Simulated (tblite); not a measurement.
# GFN1-xTB run of C2H6BN (SMILES C=NBC)

What is the electronic atomisation energy of C2H6BN at GFN1-xTB? 

The results are computed with tblite 0.8.0.

18 further runs of the same task are left out: 18 set aside as unsound or not needed.

## (1) Starting point

C2H6BN has 10 atoms, charge 0, and is taken as a singlet. SMILES: `C=NBC`. Geometry: optimised at GFN1-xTB. This is one conformer, not always the lowest.

Bond lengths: C1–N2 1.248 Å, N2–B3 1.361 Å, B3–C4 1.578 Å, C1–H5 1.092 Å, C1–H6 1.092 Å, B3–H7 1.188 Å, C4–H8 1.091 Å, C4–H9 1.089 Å, C4–H10 1.091 Å. Some angles: C1–N2–B3 179.6°, N2–B3–C4 120.5°, N2–C1–H5 122.3°, N2–C1–H6 122.3°, N2–B3–H7 117.5°, C4–B3–H7 122.0°, B3–C4–H8 110.1°, B3–C4–H9 112.6°, B3–C4–H10 110.2°, H5–C1–H6 115.5°.

## (2) The harmonic vibrations at GFN1-xTB

File molecule.xyz:

```xyz
10

C     -1.194902     0.999671    -1.379845
N     -0.355612     0.260940    -0.825212
B      0.554382    -0.543409    -0.211827
C      0.699860    -0.533426     1.359688
H     -0.953965     2.013724    -1.705572
H     -2.218349     0.673740    -1.576946
H      1.223496    -1.241739    -0.901789
H      0.513810    -1.530745     1.760334
H      0.013303     0.162911     1.839789
H      1.717976    -0.261676     1.641389
```

File xtb_job.py:

```python
import json
import numpy as np
from tblite.interface import Calculator
from tblite.interface import symbols_to_numbers
from ase.data import atomic_masses

symbols = list(map(str, np.loadtxt("molecule.xyz", skiprows=2, usecols=0, dtype=str, ndmin=1)))
numbers = np.array(symbols_to_numbers(symbols))
positions = np.loadtxt("molecule.xyz", skiprows=2, usecols=(1, 2, 3), ndmin=2) / 0.5291772

calculator = Calculator("GFN1-xTB", numbers, positions, charge=0, uhf=0)
calculator.set("verbosity", 0)
calculator.set("accuracy", 0.01)
res = calculator.singlepoint()
h = 0.005  # bohr
n = positions.size
H, D = np.zeros((n, n)), np.zeros((n, 3))
for a in range(n):
    g, d = [], []
    for sign in (1, -1):
        x = positions.ravel().copy()
        x[a] += sign * h
        calculator.update(x.reshape(-1, 3))
        y = calculator.singlepoint()
        g.append(y.get('gradient').ravel())
        d.append(y.get('dipole'))
    H[a], D[a] = (g[0] - g[1]) / (2 * h), (d[0] - d[1]) / (2 * h)
mass = np.repeat(atomic_masses[numbers], 3)
H = (H + H.T) / 2 / np.sqrt(np.outer(mass, mass))
# project out translations and rotations
com = positions - atomic_masses[numbers] @ positions / atomic_masses[numbers].sum()
T = [np.tile(v, len(numbers)) for v in np.eye(3)] + [np.cross(com, v).ravel() for v in np.eye(3)]
U, sv, _ = np.linalg.svd((np.array(T) * np.sqrt(mass)).T)
Q = U[:, (sv > 1e-3 * sv.max()).sum():]
w, V = np.linalg.eigh(Q.T @ H @ Q)
freq = np.sign(w) * np.sqrt(np.abs(w)) * 5140.487
inten = (((Q @ V).T / np.sqrt(mass)) @ D) ** 2
inten = inten.sum(axis=1) * 974.88
print(f"E = {res.get('energy'):.8f} Eh, max gradient {np.abs(res.get('gradient')).max():.2e} Eh/bohr")
print("mode   frequency/cm^-1   IR/(km/mol)")
for i, (v, s) in enumerate(zip(freq, inten), 1):
    print(f"{i:4d} {v:14.2f} {s:14.3f}")
zpe = freq[freq > 0].sum() / 2 / 219474.63
print(f"imaginary modes: {(freq < -10).sum()}, zero-point energy {zpe:.6f} Eh = {zpe * 627.5095:.4f} kcal/mol")
out = {k: np.asarray(res.get(k)).tolist() for k in ("energy", "gradient", "charges", "dipole", "orbital-energies", "orbital-occupations")}
out.update(symbols=symbols, positions=(positions * 0.529177210903).tolist(), frequencies=freq.tolist(), intensities=inten.tolist(), zpe=zpe)
json.dump(out, open("results.json", "w"))
```

Started as:

```bash
$ python xtb_job.py
```

The log of the run:

```text
E = -12.03915182 Eh, max gradient 2.54e-05 Eh/bohr
mode   frequency/cm^-1   IR/(km/mol)
   1          79.56          2.381
   2         137.22         10.773
   3         156.02          4.043
   4         448.10          2.458
   5         454.81          6.652
   6         749.81          5.993
   7         804.55          8.298
   8         897.28         75.741
   9         914.88          8.394
  10         987.35         31.970
  11        1012.48         17.643
  12        1133.83          3.221
  13        1219.73        110.038
  14        1363.18         33.153
  15        1457.66         10.660
  16        1467.59          6.366
  17        1473.73          4.549
  18        1875.72          8.211
  19        2533.83        112.404
  20        2999.17         31.744
  21        3005.19         29.724
  22        3028.93          9.291
  23        3064.32         12.289
  24        3080.86         17.742
imaginary modes: 0, zero-point energy 0.078245 Eh = 49.0998 kcal/mol
```

It took 0.6 s on 1 thread of Intel Xeon at 2.70GHz, shared host.

## (3) The B atom: a single-point energy at GFN1-xTB

File job.py:

```python
# GFN1-xTB single point with ASE
import json
import numpy as np
from ase import Atoms
from ase.units import Bohr
from tblite.ase import TBLite
from ase.units import kJ, mol as mol_
from ase.units import Debye

system = Atoms(["B"], positions=Bohr * np.array([
    [0.000000, 0.000000, 0.000000],
]))
start = system.get_positions()

system.calc = TBLite(
    method="GFN1-xTB",
    multiplicity=2,
    accuracy=0.1,
    spin_polarization=1.0,
    verbosity=0,
)
print(f"Energy: {system.get_potential_energy() / (kJ / mol_):.6f} kJ/mol")
print(f"Dipole: {np.linalg.norm(system.get_dipole_moment()) / Debye:.4f} D")
for a, q in zip(system, system.get_charges()):
    print(f"{a.symbol}{a.index + 1} {q:+.4f}")
json.dump(dict(energy=system.get_potential_energy(), forces=system.get_forces().tolist(), dipole=system.get_dipole_moment().tolist(), charges=system.get_charges().tolist(),
               symbols=system.get_chemical_symbols(), start=start.tolist(), final=system.positions.tolist()), open("results.json", "w"))
```

Run the same way, it converges to -1.20966 Eh (log not shown).

## (4) The C atom: the energy at GFN1-xTB

File calc.py:

```python
import json
import numpy as np
from ase import Atom, Atoms
from tblite.ase import TBLite
from ase.units import Hartree
from ase.units import Debye

molecule = Atoms([
    Atom("C", (0.000000, 0.000000, 0.000000)),
])
start = molecule.get_positions()

molecule.calc = TBLite(
    method="GFN1-xTB",
    charge=0,
    multiplicity=3,
    accuracy=0.1,
    spin_polarization=1.0,
)
print(f"E: {molecule.get_potential_energy() / Hartree:.6f} Eh")
print(f"Dipole: {np.linalg.norm(molecule.get_dipole_moment()) / Debye:.4f} D")
for a, q in zip(molecule, molecule.get_charges()):
    print(f"{a.symbol}{a.index + 1} {q:+.4f}")
json.dump(dict(energy=molecule.get_potential_energy(), forces=molecule.get_forces().tolist(), dipole=molecule.get_dipole_moment().tolist(), charges=molecule.get_charges().tolist(),
               symbols=molecule.get_chemical_symbols(), start=start.tolist(), final=molecule.positions.tolist()), open("results.json", "w"))
```

Run the same way, it converges to -1.78467 Eh (log not shown).

## (5) The H atom: a single-point energy at GFN1-xTB

File job.py:

```python
import json
import numpy as np
from tblite.interface import Calculator

symbols = ["H"]
numbers = np.array([1])
positions = np.array([  # bohr
    [0.000000, 0.000000, 0.000000],
])

xtb = Calculator("GFN1-xTB", numbers, positions, charge=0, uhf=1)
xtb.set("verbosity", 0)
xtb.set("accuracy", 0.1)
xtb.add("spin-polarization", 1.0)
result = xtb.singlepoint()

print(f"Total energy: {result.get('energy'):.8f} Eh")
eps = np.atleast_2d(result.get("orbital-energies")) * 27.211386
occ = np.atleast_2d(result.get("orbital-occupations"))
filled = occ.sum(axis=0) if eps.shape[0] == 1 else occ[0]
homo = np.nonzero(filled > 0.5)[0].max()
print(f"HOMO {eps[0, homo]:.4f} eV")
if homo + 1 < eps.shape[1]:
    print(f"LUMO {eps[0, homo + 1]:.4f} eV, gap {eps[0, homo + 1] - eps[0, homo]:.4f} eV")
mu = result.get("dipole") * 2.541746
print(f"Dipole moment: {np.linalg.norm(mu):.4f} D, components " + " ".join(f"{c:.4f}" for c in mu))
q = result.get("charges")
print("Charges:", " ".join(f"{s}{i + 1}={c:+.4f}" for i, (s, c) in enumerate(zip(symbols, q))))
out = {k: np.asarray(result.get(k)).tolist() for k in ("energy", "gradient", "charges", "dipole", "orbital-energies", "orbital-occupations")}
out.update(symbols=symbols, positions=(positions * 0.529177210903).tolist())
json.dump(out, open("results.json", "w"))
```

Run the same way, it converges to -0.43724 Eh (log not shown).

## (6) The N atom: the energy at GFN1-xTB

File run.py:

```python
import json
import numpy as np
from tblite.interface import Calculator
from tblite.interface import symbols_to_numbers

geometry = """
N      0.000000     0.000000     0.000000
"""
lines = [l.split() for l in geometry.strip().splitlines()]
symbols = [l[0] for l in lines]
numbers = np.array(symbols_to_numbers(symbols))
positions = np.array([l[1:4] for l in lines], float) / 0.529177210903

calculator = Calculator("GFN1-xTB", numbers, positions, charge=0, uhf=3)
calculator.set("accuracy", 0.1)
calculator.add("spin-polarization", 1.0)
result = calculator.singlepoint()

print(f"Energy: {result.get('energy') * 2625.4996:.8f} kJ/mol")
eps = np.atleast_2d(result.get("orbital-energies")) * 27.211386
occ = np.atleast_2d(result.get("orbital-occupations"))
filled = occ.sum(axis=0) if eps.shape[0] == 1 else occ[0]
homo = np.nonzero(filled > 0.5)[0].max()
print(f"HOMO {eps[0, homo]:.4f} eV")
if homo + 1 < eps.shape[1]:
    print(f"LUMO {eps[0, homo + 1]:.4f} eV, gap {eps[0, homo + 1] - eps[0, homo]:.4f} eV")
mu = result.get("dipole") * 2.541746
print(f"Dipole moment: {np.linalg.norm(mu):.4f} D, components " + " ".join(f"{c:.4f}" for c in mu))
q = result.get("charges")
print("Charges:", " ".join(f"{s}{i + 1}={c:+.4f}" for i, (s, c) in enumerate(zip(symbols, q))))
out = {k: np.asarray(result.get(k)).tolist() for k in ("energy", "gradient", "charges", "dipole", "orbital-energies", "orbital-occupations")}
out.update(symbols=symbols, positions=(positions * 0.529177210903).tolist())
json.dump(out, open("results.json", "w"))
```

Run the same way, it converges to -3.00978 Eh (log not shown).

## (7) What came out

At GFN1-xTB:

```
                                     quantity         value
                       molecule: total energy  -12.03915 Eh
                      molecule: dipole moment        1.53 D
                        molecule: HOMO energy     -11.37 eV
                        molecule: LUMO energy      -7.44 eV
                      molecule: HOMO–LUMO gap       3.94 eV
           molecule: largest force on an atom    0.002 eV/Å
         molecule: lowest harmonic wavenumber       80 cm⁻¹
        molecule: highest harmonic wavenumber     3081 cm⁻¹
                  molecule: zero-point energy  205.4 kJ/mol
                         B atom: total energy   -1.20966 Eh
                        B atom: dipole moment        0.00 D
             B atom: largest force on an atom    0.000 eV/Å
                         C atom: total energy   -1.78467 Eh
                        C atom: dipole moment        0.00 D
             C atom: largest force on an atom    0.000 eV/Å
                         H atom: total energy   -0.43724 Eh
                        H atom: dipole moment        0.00 D
H atom: HOMO energy (as the program lists it)     -12.87 eV
             H atom: largest force on an atom    0.000 eV/Å
                         N atom: total energy   -3.00978 Eh
                        N atom: dipole moment        0.00 D
N atom: HOMO energy (as the program lists it)     -14.97 eV
             N atom: largest force on an atom    0.000 eV/Å
                electronic atomisation energy     44.271 eV
```

Taking the molecule apart into free atoms costs 44.27 eV (1021 kcal/mol), before zero-point energy and without spin-orbit coupling. Tight-binding and semi-empirical models aren't fitted to free atoms, so this value can be far from the true one. All 24 modes (molecule) are real, so the shape is a minimum at this level. Mulliken charges (molecule) run from -0.28 on N2 to +0.24 on B3.
